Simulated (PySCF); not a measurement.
# [Th(CN)]3+: how settings move a single point

Which settings matter for [Th(CN)]3+? Each run alters one on purpose. The structure is generated, not taken from experiment.

Method: PBE, Th Stuttgart RSC 1997 with ECP60, C def2-SVP, N def2-SVP; scalar-relativistic core potentials, no spin–orbit coupling; program: PySCF 2.14.0.

3 further runs of the same task are left out: 2 for a known fault of the program, 1 that didn't finish.

## Step 1: The starting structure

3 atoms, charge 3, spin multiplicity 1.

Bond lengths: Th1–C2 2.190 Å, C2–N3 1.213 Å. Angles: Th1–C2–N3 180.0°.

As a file:

| atom | x (Å) | y (Å) | z (Å) |
| --- | --- | --- | --- |
| Th1 | 0.0000 | 0.0000 | -0.1478 |
| C2 | 0.0000 | 0.0000 | 2.0423 |
| N3 | 0.0000 | 0.0000 | 3.2557 |

Formal oxidation states: Th +4. An earlier session relaxed this geometry at PBE, Th Stuttgart RSC 1997 with ECP60, C def2-SVP, N def2-SVP (singlet, point group C∞v).

The sound run used a (50, 194) grid (finer on f atoms), a threshold of 1e-8 and at most 55 cycles, and ended at -498.813941 Eh.

## Step 2: Altered run 1

run.py (the lines that set the calculation)

```python
mol = gto.M(atom='''
Th     0.00000     0.00000    -0.16550
C      0.00000     0.00000     2.28742
N      0.00000     0.00000     3.64634''',
    basis={'Th': 'Stuttgart RSC 1997', 'C': 'def2-SVP', 'N': 'def2-SVP'},
    ecp={'Th': 'Stuttgart RSC 1997'},
    charge=3, spin=0)
mf = dft.RKS(mol, xc='PBE')
mf.grids.atom_grid = (50, 194)  # f atoms: unpruned, at least (60, 302)
mf = mf.density_fit()  # fitting sets: Th AutoAux, C def2-universal-JKFIT, N def2-universal-JKFIT
mf.conv_tol = 1e-08; mf.max_cycle = 55
mf.kernel(dm0)  # dm0: free metal ions and neutral atoms
```

Started as:

```bash
OMP_NUM_THREADS=2 python run.py
```

The program printed:

```text
init E= -494.623364380797
  HOMO = -1.16386610192966  LUMO = -0.961408420111273  gap/eV = 5.50915
cycle= 1 E= -498.085593121931  delta_E= -3.46  |g|= 1.31  |ddm|= 2.92
cycle= 2 E= -464.976956671894  delta_E= 33.1  |g|= 8.25  |ddm|= 5.41
cycle= 3 E= -482.655928276032  delta_E= -17.7  |g|= 5.96  |ddm|= 4.83
  HOMO = -0.799379256142524  LUMO = -0.796930976414014  gap/eV = 0.06662
cycle= 4 E= -487.841471138977  delta_E= -5.19  |g|= 4.39  |ddm|= 3.85
  HOMO = -0.817424636321333  LUMO = -0.729877138076662  gap/eV = 2.38229
cycle= 5 E= -498.371351873314  delta_E= -10.5  |g|= 1.21  |ddm|= 3.22
  HOMO = -0.814985717457885  LUMO = -0.810140318988377  gap/eV = 0.13185
cycle= 6 E= -497.026522636636  delta_E= 1.34  |g|= 2.56  |ddm|= 2.35
  HOMO = -0.886856961748182  LUMO = -0.780108521701311  gap/eV = 2.90477
cycle= 7 E= -498.630370097301  delta_E= -1.6  |g|= 0.569  |ddm|= 2.03
  HOMO = -0.888918260918257  LUMO = -0.843400067048455  gap/eV = 1.23861
cycle= 8 E= -498.549497772893  delta_E= 0.0809  |g|= 0.927  |ddm|= 0.764
  HOMO = -0.869118738315614  LUMO = -0.852700968879411  gap/eV = 0.44675
cycle= 9 E= -498.73338048472  delta_E= -0.184  |g|= 0.399  |ddm|= 0.643
  HOMO = -0.85830891627017  LUMO = -0.848809989793662  gap/eV = 0.25848
cycle= 10 E= -498.725229393194  delta_E= 0.00815  |g|= 0.411  |ddm|= 0.486
  HOMO = -0.859806729636141  LUMO = -0.849161566566632  gap/eV = 0.28967
cycle= 11 E= -498.733761636887  delta_E= -0.00853  |g|= 0.371  |ddm|= 0.0728
  HOMO = -0.857267920938222  LUMO = -0.843920315772749  gap/eV = 0.36321
cycle= 12 E= -498.755688662306  delta_E= -0.0219  |g|= 0.239  |ddm|= 0.133
  HOMO = -0.865442273433814  LUMO = -0.844354385973989  gap/eV = 0.57383
cycle= 13 E= -498.763825260429  delta_E= -0.00814  |g|= 0.159  |ddm|= 0.291
  HOMO = -0.8631123282527  LUMO = -0.846881344178647  gap/eV = 0.44167
cycle= 14 E= -498.771827497295  delta_E= -0.008  |g|= 0.0177  |ddm|= 0.124
  HOMO = -0.86331147837815  LUMO = -0.847201269708574  gap/eV = 0.43838
cycle= 15 E= -498.771906348414  delta_E= -7.89e-05  |g|= 0.00477  |ddm|= 0.0202
  HOMO = -0.863226876252112  LUMO = -0.847049066375089  gap/eV = 0.44022
cycle= 16 E= -498.771906846825  delta_E= -4.98e-07  |g|= 0.00449  |ddm|= 0.00514
  HOMO = -0.863246960555119  LUMO = -0.84695445556554  gap/eV = 0.44334
cycle= 17 E= -498.771913108132  delta_E= -6.26e-06  |g|= 0.00036  |ddm|= 0.00345
  HOMO = -0.863257449199667  LUMO = -0.846957165196841  gap/eV = 0.44355
cycle= 18 E= -498.771913143632  delta_E= -3.55e-08  |g|= 7.91e-05  |ddm|= 0.000333
  HOMO = -0.86325642118568  LUMO = -0.846959643566679  gap/eV = 0.44346
cycle= 19 E= -498.771913145583  delta_E= -1.95e-09  |g|= 1.47e-05  |ddm|= 8.3e-05
  HOMO = -0.863259117540039  LUMO = -0.846954810397498  gap/eV = 0.44366
Extra cycle  E= -498.771913125595  delta_E= 2e-08  |g|= 0.000259  |ddm|= 0.000209
converged SCF energy = -498.771913125595
```

Wall time 8.1 s (2 threads of Arm Neoverse V1, shared host).

Changed: the scale of all coordinates (1.12). It converges in 19 cycles, +1.144 eV from the sound run, with a largest force component of 7.95 eV/Å. The setting is unsound, so these numbers aren't the compound's.

## Step 3: Altered run 2

run.py (the lines that set the calculation)

```python
mol = gto.M(atom='''
Th     0.00000     0.00000    -0.14777
C      0.00000     0.00000     2.04234
N      0.00000     0.00000     3.25566''',
    basis={'Th': 'Stuttgart RSC 1997', 'C': 'def2-SVP', 'N': 'def2-SVP'},
    ecp={'Th': 'Stuttgart RSC 1997'},
    charge=3, spin=0)
mf = dft.RKS(mol, xc='PBE')
mf.grids.atom_grid = (50, 194)  # f atoms: unpruned, at least (60, 302)
mf = mf.density_fit()  # fitting sets: Th AutoAux, C def2-universal-JKFIT, N def2-universal-JKFIT
mf.conv_tol = 0.0001; mf.max_cycle = 55
mf.kernel(dm0)  # dm0: free metal ions and neutral atoms
```

Started as:

```bash
OMP_NUM_THREADS=2 python run.py
```

The program printed:

```text
init E= -494.774724051233
  HOMO = -1.23450748092684  LUMO = -1.00311575768846  gap/eV = 6.29649
cycle= 1 E= -498.109441358504  delta_E= -3.33  |g|= 1.43  |ddm|= 3.06
cycle= 2 E= -465.258455390093  delta_E= 32.9  |g|= 8.19  |ddm|=  5.5
  HOMO = -0.828236609157948  LUMO = -0.827179699833417  gap/eV = 0.02876
cycle= 3 E= -486.983584310615  delta_E= -21.7  |g|=  4.7  |ddm|=  5.3
  HOMO = -0.873771495295605  LUMO = -0.720401077601992  gap/eV = 4.17342
cycle= 4 E= -498.320992668055  delta_E= -11.3  |g|= 1.36  |ddm|= 3.35
  HOMO = -0.836004093919726  LUMO = -0.801484092821134  gap/eV = 0.93934
cycle= 5 E= -498.521755691817  delta_E= -0.201  |g|= 1.07  |ddm|= 1.89
  HOMO = -0.982282267914774  LUMO = -0.81006482390351  gap/eV = 4.68628
cycle= 6 E= -498.485914484443  delta_E= 0.0358  |g|= 1.05  |ddm|= 1.54
  HOMO = -0.935749897863479  LUMO = -0.85218816717761  gap/eV = 2.27383
cycle= 7 E= -498.726777775972  delta_E= -0.241  |g|= 0.569  |ddm|= 0.741
  HOMO = -0.907847072631276  LUMO = -0.86192758284988  gap/eV = 1.24953
cycle= 8 E= -498.80517815731  delta_E= -0.0784  |g|= 0.192  |ddm|= 0.341
  HOMO = -0.902122684375312  LUMO = -0.861720820359296  gap/eV = 1.09939
cycle= 9 E= -498.813205543239  delta_E= -0.00803  |g|= 0.0583  |ddm|= 0.137
  HOMO = -0.900695205588097  LUMO = -0.859132102377481  gap/eV = 1.13099
cycle= 10 E= -498.813543369371  delta_E= -0.000338  |g|= 0.0358  |ddm|= 0.0743
  HOMO = -0.900448855507479  LUMO = -0.860069058564236  gap/eV = 1.09879
cycle= 11 E= -498.813826793552  delta_E= -0.000283  |g|= 0.0191  |ddm|= 0.0165
  HOMO = -0.899392441761817  LUMO = -0.860492305218739  gap/eV = 1.05853
cycle= 12 E= -498.813937428027  delta_E= -0.000111  |g|= 0.0034  |ddm|= 0.0148
  HOMO = -0.899314643104962  LUMO = -0.860692762084248  gap/eV = 1.05095
cycle= 13 E= -498.813941087675  delta_E= -3.66e-06  |g|= 0.000161  |ddm|= 0.00329
  HOMO = -0.899358738110744  LUMO = -0.860667935455478  gap/eV = 1.05283
Extra cycle  E= -498.813940776401  delta_E= 3.11e-07  |g|= 0.00108  |ddm|= 0.000822
converged SCF energy = -498.813940776401
```

Run time: 6.7 s. Hardware: 2 threads of Arm Neoverse V1, shared host.

Changed: the SCF threshold (0.0001). It converges in 13 cycles, at the sound run's energy within 0.001 eV, with a largest force component of 0.00 eV/Å. The result survives the change.

## Step 4: Altered run 3

run.py (the lines that set the calculation): that of step 3 with these lines changed.

```diff
@@ -8,5 +8,5 @@
 mf = dft.RKS(mol, xc='PBE')
-mf.grids.atom_grid = (50, 194)  # f atoms: unpruned, at least (60, 302)
+mf.grids.atom_grid = (10, 14)  # f atoms: unpruned
 mf = mf.density_fit()  # fitting sets: Th AutoAux, C def2-universal-JKFIT, N def2-universal-JKFIT
-mf.conv_tol = 0.0001; mf.max_cycle = 55
+mf.conv_tol = 1e-08; mf.max_cycle = 55
 mf.kernel(dm0)  # dm0: free metal ions and neutral atoms
```

Started as:

```bash
OMP_NUM_THREADS=2 python run.py
```

The program printed:

```text
init E= -492.65247908997
  HOMO = -1.27482705471628  LUMO = -1.25875195386278  gap/eV = 0.43743
cycle= 1 E= -498.48457746991  delta_E= -5.83  |g|=  1.8  |ddm|=  744
  HOMO = -0.988325672474691  LUMO = -0.783111654812924  gap/eV = 5.58416
cycle= 2 E= -495.459537051447  delta_E= 3.03  |g|= 3.61  |ddm|=  119
cycle= 3 E= -499.02012851887  delta_E= -3.56  |g|= 0.976  |ddm|=   64
cycle= 4 E= -498.939350515121  delta_E= 0.0808  |g|= 0.887  |ddm|= 45.2
  HOMO = -1.17284094301466  LUMO = -1.09821820668462  gap/eV = 2.03059
cycle= 5 E= -498.768767698269  delta_E= 0.171  |g|= 1.11  |ddm|= 17.9
  HOMO = -1.08404121258703  LUMO = -1.08302643368257  gap/eV = 0.02761
cycle= 6 E= -499.17402281301  delta_E= -0.405  |g|= 0.333  |ddm|= 4.72
  HOMO = -1.08732984457194  LUMO = -1.08246555786834  gap/eV = 0.13236
cycle= 7 E= -499.074311332017  delta_E= 0.0997  |g|= 0.449  |ddm|= 3.67
  HOMO = -1.09956005520382  LUMO = -1.0885490397122  gap/eV = 0.29962
cycle= 8 E= -499.047524194893  delta_E= 0.0268  |g|= 0.723  |ddm|= 6.34
  HOMO = -1.08845493693839  LUMO = -1.08452523370108  gap/eV = 0.10693
cycle= 9 E= -499.07327353206  delta_E= -0.0257  |g|= 0.452  |ddm|=  5.9
cycle= 10 E= -499.088529519337  delta_E= -0.0153  |g|= 0.427  |ddm|= 1.28
cycle= 11 E= -499.088258225397  delta_E= 0.000271  |g|= 0.422  |ddm|= 1.65
  HOMO = -1.09777068267317  LUMO = -1.0928627595896  gap/eV = 0.13355
cycle= 12 E= -499.090683072392  delta_E= -0.00242  |g|= 0.633  |ddm|= 5.96
cycle= 13 E= -499.080219475484  delta_E= 0.0105  |g|= 0.428  |ddm|=  5.9
...
cycle= 9 E= -499.203866611095  delta_E= -2.83e-07  |g|= 0.00413  |ddm|= 0.0204
  HOMO = -1.06756931918803  LUMO = -0.996739913057899  gap/eV = 1.92737
cycle= 10 E= -499.203871134246  delta_E= -4.52e-06  |g|= 0.0009  |ddm|= 0.0103
  HOMO = -1.0675055425723  LUMO = -0.9967220070927  gap/eV = 1.92612
cycle= 11 E= -499.203871538392  delta_E= -4.04e-07  |g|= 0.000407  |ddm|= 0.0242
  HOMO = -1.06751926261019  LUMO = -0.996741509647091  gap/eV = 1.92596
cycle= 12 E= -499.203871591722  delta_E= -5.33e-08  |g|= 0.0003  |ddm|= 0.00281
  HOMO = -1.06751942714486  LUMO = -0.996745892569333  gap/eV = 1.92585
cycle= 13 E= -499.203871619336  delta_E= -2.76e-08  |g|= 8.49e-05  |ddm|= 0.000823
  HOMO = -1.06751728422832  LUMO = -0.996744349358014  gap/eV = 1.92583
cycle= 14 E= -499.203871623475  delta_E= -4.14e-09  |g|= 2.26e-05  |ddm|= 0.00022
Extra cycle  E= -499.038698031369  delta_E= 0.165  |g|= 0.562  |ddm|= 4.44
SCF not converged.
  HOMO = -1.10837434945463  LUMO = -1.02549518454557  gap/eV = 2.25526
macro= 0  E= -499.128045480414  delta_E= -0.0893474  |g|= 0.268974  3 KF 17 JK
macro= 1  E= -499.137041256223  delta_E= -0.00899578  |g|= 0.103241  3 KF 19 JK
macro= 2  E= -499.143703548773  delta_E= -0.00666229  |g|= 0.0159396  3 KF 13 JK
macro= 3  E= -499.144002002514  delta_E= -0.000298454  |g|= 0.00280282  3 KF 14 JK
macro= 4  E= -499.144002579217  delta_E= -5.76704e-07  |g|= 0.000107102  2 KF 12 JK
macro= 5  E= -499.144002579157  delta_E= 6.05951e-11  |g|= 8.16279e-06  1 KF 2 JK
macro X = 6  E=-499.144002579157  |g|= 8.16279e-06  total 16 KF 84 JK
converged SCF energy = -499.144002579157
```

It took 46 s on 2 threads of Arm Neoverse V1, shared host.

Changed: the integration grid, to (10, 14). It converges in 132 cycles, but only after the driver's rescue (smearing, level shift, second-order steps), -8.981 eV from the sound run, with a largest force component of 15.09 eV/Å. The setting is unsound, so these numbers aren't the compound's.

## Step 5: Altered run 4

run.py (the lines that set the calculation): that of step 4 with these lines changed.

```diff
@@ -8,5 +8,5 @@
 mf = dft.RKS(mol, xc='PBE')
-mf.grids.atom_grid = (10, 14)  # f atoms: unpruned
+mf.grids.atom_grid = (50, 194)  # f atoms: unpruned, at least (60, 302)
 mf = mf.density_fit()  # fitting sets: Th AutoAux, C def2-universal-JKFIT, N def2-universal-JKFIT
 mf.conv_tol = 1e-08; mf.max_cycle = 55
-mf.kernel(dm0)  # dm0: free metal ions and neutral atoms
+mf.kernel(dm0)  # dm0: smeared density
```

Started as:

```bash
OMP_NUM_THREADS=2 python run.py
```

The program printed:

```text
init E= -498.735084871102
  HOMO = -0.945339771792108  LUMO = -0.801504428411129  gap/eV = 3.91396
cycle= 1 E= -498.72862539799  delta_E= 0.00646  |g|= 0.492  |ddm|= 0.334
cycle= 2 E= -484.095126601159  delta_E= 14.6  |g|= 6.15  |ddm|= 4.06
cycle= 3 E= -492.545158056319  delta_E= -8.45  |g|= 4.71  |ddm|= 3.62
  HOMO = -0.875788493625251  LUMO = -0.851763985077381  gap/eV = 0.65374
cycle= 4 E= -498.745276733619  delta_E= -6.2  |g|= 0.499  |ddm|= 2.49
  HOMO = -0.912031956773893  LUMO = -0.850855704780643  gap/eV = 1.66469
cycle= 5 E= -498.776554392926  delta_E= -0.0313  |g|= 0.381  |ddm|= 0.577
  HOMO = -0.901525511408007  LUMO = -0.858915900853025  gap/eV = 1.15947
cycle= 6 E= -498.812504185106  delta_E= -0.0359  |g|= 0.0661  |ddm|= 0.246
  HOMO = -0.900055578040018  LUMO = -0.862014504721426  gap/eV = 1.03515
cycle= 7 E= -498.813729316633  delta_E= -0.00123  |g|= 0.0288  |ddm|= 0.161
  HOMO = -0.89853921479574  LUMO = -0.86125293243934  gap/eV = 1.01461
cycle= 8 E= -498.813841066507  delta_E= -0.000112  |g|= 0.0178  |ddm|= 0.0303
  HOMO = -0.899034317657614  LUMO = -0.860672270087588  gap/eV = 1.04388
cycle= 9 E= -498.813937612766  delta_E= -9.65e-05  |g|= 0.00347  |ddm|= 0.0218
  HOMO = -0.899319295996754  LUMO = -0.860682224428935  gap/eV = 1.05137
cycle= 10 E= -498.813941078722  delta_E= -3.47e-06  |g|= 0.000258  |ddm|= 0.00327
  HOMO = -0.89931881452946  LUMO = -0.860689054471328  gap/eV = 1.05117
cycle= 11 E= -498.813941094106  delta_E= -1.54e-08  |g|= 3.26e-05  |ddm|= 0.000411
  HOMO = -0.899317271524797  LUMO = -0.860689873840504  gap/eV = 1.05111
cycle= 12 E= -498.813941094434  delta_E= -3.28e-10  |g|= 5.41e-06  |ddm|= 3.56e-05
  HOMO = -0.899319275237598  LUMO = -0.860688807697597  gap/eV = 1.05119
Extra cycle  E= -498.813941093958  delta_E= 4.76e-10  |g|= 4.15e-05  |ddm|= 3.28e-05
converged SCF energy = -498.813941093958
```

It took 6.5 s on 2 threads of Arm Neoverse V1, shared host.

Changed: the starting guess (smeared density). It converges in 12 cycles, at the sound run's energy within 0.001 eV, with a largest force component of 0.00 eV/Å. The result survives the change.

## Step 6: Side by side

| run | changed | ending | energy change (eV) | cycles | time | usable |
| --- | --- | --- | --- | --- | --- | --- |
| 1 | the scale of all coordinates | converged | +1.144 | 19 | 8.1 s | no |
| 2 | the SCF threshold | converged | 0.000 | 13 | 6.7 s | yes |
| 3 | the integration grid | converged | -8.981 | 132 | 46 s | no |
| 4 | the starting guess | converged | 0.000 | 12 | 6.5 s | yes |

2 of 4 altered runs give a usable result. 2 ended normally with numbers unfit to quote.
